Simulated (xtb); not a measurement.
# GFN0-xTB run of CBrO+ (SMILES [O+]#CBr)

What is the vertical singlet–triplet gap of CBrO+ at GFN0-xTB? 

The results are computed with xtb 6.7.1.

5 further runs of the same task are left out: 5 set aside as unsound or not needed.

### Step 1. The structure to begin with

CBrO+: 3 atoms, total charge +1, spin state singlet. SMILES: `[O+]#CBr`. The coordinates come from a GFN2-xTB relaxation.

Bond lengths: O1–C2 1.116 Å, C2–Br3 1.708 Å. Angles: O1–C2–Br3 179.9°.

### Step 2. Energy and gradient at GFN0-xTB

The input, .CHRG:

```
1
```

The input, .UHF:

```
0
```

The input, start.xyz:

```xyz
3

O      1.12925000     0.19253000     0.64200000
C      0.16994000     0.02847000     0.09656000
Br    -1.29920000    -0.22100000    -0.73856000
```

Command:

```console
$ xtb start.xyz --gfn 0 --grad > start.out
```

Standard output:

```text
* xtb version 6.7.1
[...]
          :  # basis functions                  18          :
[...]
          :  # electrons                        16          :
[...]
 Zeroth order Hamiltonian       ...        0 min,  0.000 sec ( 18.417%)
[...]
         ::                     SUMMARY                     ::
         :::::::::::::::::::::::::::::::::::::::::::::::::::::
         :: total energy              -7.193470989690 Eh    ::
         :: gradient norm              0.067650451650 Eh/a0 ::
         :: HOMO-LUMO gap              4.862507657578 eV    ::
         ::.................................................::
         :: H0 energy                 -8.796928810973 Eh    ::
         :: repulsion energy           0.091731965751 Eh    ::
         :: electrostat energy         1.523727067423 Eh    ::
         :: -> Gsolv                   0.000000000000 Eh    ::
         ::    -> Gsasa                0.000000000000 Eh    ::
         ::    -> Gshift               0.000000000000 Eh    ::
         :: dispersion energy         -0.000408415919 Eh    ::
         :: short-range corr.         -0.011592795972 Eh    ::
         :: add. restraining           0.000000000000 Eh    ::
         :: total charge               1.000000000000 e     ::
         :::::::::::::::::::::::::::::::::::::::::::::::::::::
[...]
         8        2.0000           -0.4290649             -11.6755 (HOMO)
         9                         -0.2503711              -6.8129 (LUMO)
[...]
     #   Z          covCN         q      C6AA      α(0)
     1   8          0.873    -0.003    15.097     5.214
     2   6          1.777     0.879    16.106     6.480
     3  35          0.938     0.124   177.312    21.484
[...]
     #   Z sym  total        # sym  WBO       # sym  WBO       # sym  WBO
 ---------------------------------------------------------------------------
     1   8      2.811 --     2      2.480     3      0.331
     2   6      3.858 --     1      2.480     3      1.378
     3  35      1.708 --     2      1.378     1      0.331
 ---------------------------------------------------------------------------
[...]
          | TOTAL ENERGY               -7.193470989690 Eh   |
          | GRADIENT NORM               0.067650451650 Eh/α |
          | HOMO-LUMO GAP               4.862507657578 eV   |
           -------------------------------------------------
[...]
```

Standard error:

```text
normal termination of xtb
```

Run time: 0.026 s. Hardware: 1 thread of Arm Neoverse N1, shared host.

### Step 3. The triplet

The input, start.xyz:

```xyz
3
start
O      1.12925     0.19253     0.64200
C      0.16994     0.02847     0.09656
Br    -1.29920    -0.22100    -0.73856
```

Command:

```console
$ xtb -c 1 --uhf 2 --gfn0 --grad -- start.xyz > out.txt
```

Standard output:

```text
* xtb version 6.7.1
[...]
[WARNING] Please study the warnings concerning your input carefully
-1- prog_main_parseArguments: The use of '--gfn0' is discouraged, please use '--gfn 0' next time
########################################################################
[...]
          :  # basis functions                  18          :
[...]
          :  # electrons                        16          :
[...]
 Zeroth order Hamiltonian       ...        0 min,  0.000 sec ( 19.061%)
[...]
         ::                     SUMMARY                     ::
         :::::::::::::::::::::::::::::::::::::::::::::::::::::
         :: total energy              -7.017411089415 Eh    ::
         :: gradient norm              0.181420726176 Eh/a0 ::
         :: HOMO-LUMO gap              0.000005727067 eV    ::
         ::.................................................::
         :: H0 energy                 -8.620868910698 Eh    ::
         :: repulsion energy           0.091731965751 Eh    ::
         :: electrostat energy         1.523727067423 Eh    ::
         :: -> Gsolv                   0.000000000000 Eh    ::
         ::    -> Gsasa                0.000000000000 Eh    ::
         ::    -> Gshift               0.000000000000 Eh    ::
         :: dispersion energy         -0.000408415919 Eh    ::
         :: short-range corr.         -0.011592795972 Eh    ::
         :: add. restraining           0.000000000000 Eh    ::
         :: total charge               1.000000000000 e     ::
         :::::::::::::::::::::::::::::::::::::::::::::::::::::
[...]
         9        0.5000           -0.2503711              -6.8129 (HOMO)
        10        0.5000           -0.2503708              -6.8129 (LUMO)
[...]
     #   Z          covCN         q      C6AA      α(0)
     1   8          0.873    -0.003    15.097     5.214
     2   6          1.777     0.879    16.106     6.480
     3  35          0.938     0.124   177.312    21.484
[...]
     #   Z sym  total        # sym  WBO       # sym  WBO       # sym  WBO
 ---------------------------------------------------------------------------
     1   8      2.125 --     2      1.992     3      0.132
     2   6      3.368 --     1      1.992     3      1.375
     3  35      1.508 --     2      1.375     1      0.132
 ---------------------------------------------------------------------------
[...]
          | TOTAL ENERGY               -7.017411089415 Eh   |
          | GRADIENT NORM               0.181420726176 Eh/α |
          | HOMO-LUMO GAP               0.000005727067 eV   |
           -------------------------------------------------
[...]
```

Standard error:

```text
normal termination of xtb
```

Wall time 0.026 s (1 thread of Arm Neoverse N1, shared host).

### Step 4. Summary of results

Level: GFN0-xTB.

| quantity | value |
| --- | --- |
| singlet: total energy | -7.19347 Eh |
| singlet: HOMO energy | -11.68 eV |
| singlet: LUMO energy | -6.81 eV |
| singlet: HOMO–LUMO gap | 4.86 eV |
| singlet: dispersion energy | -1.07 kJ/mol |
| singlet: largest force on an atom | 2.839 eV/Å |
| singlet: mean polarisability (D4 model) | 33.2 bohr³ |
| triplet: total energy | -7.01741 Eh |
| triplet: HOMO energy (partly filled) | -6.81 eV |
| triplet: LUMO energy | -6.81 eV |
| triplet: dispersion energy | -1.07 kJ/mol |
| triplet: largest force on an atom | 7.351 eV/Å |
| triplet: mean polarisability (D4 model) | 33.2 bohr³ |
| vertical energy of the triplet above the singlet | 4.791 eV |

**Reading.** The method runs without spin polarisation, so open shells lack the exchange term that lowers high spin: such gaps come out too high and can have the wrong sign. The largest force (singlet) is 2.84 eV/Å: the shape isn't a stationary point for this species at this level. At this shape the triplet lies 4.79 eV (462 kJ/mol) above the singlet.
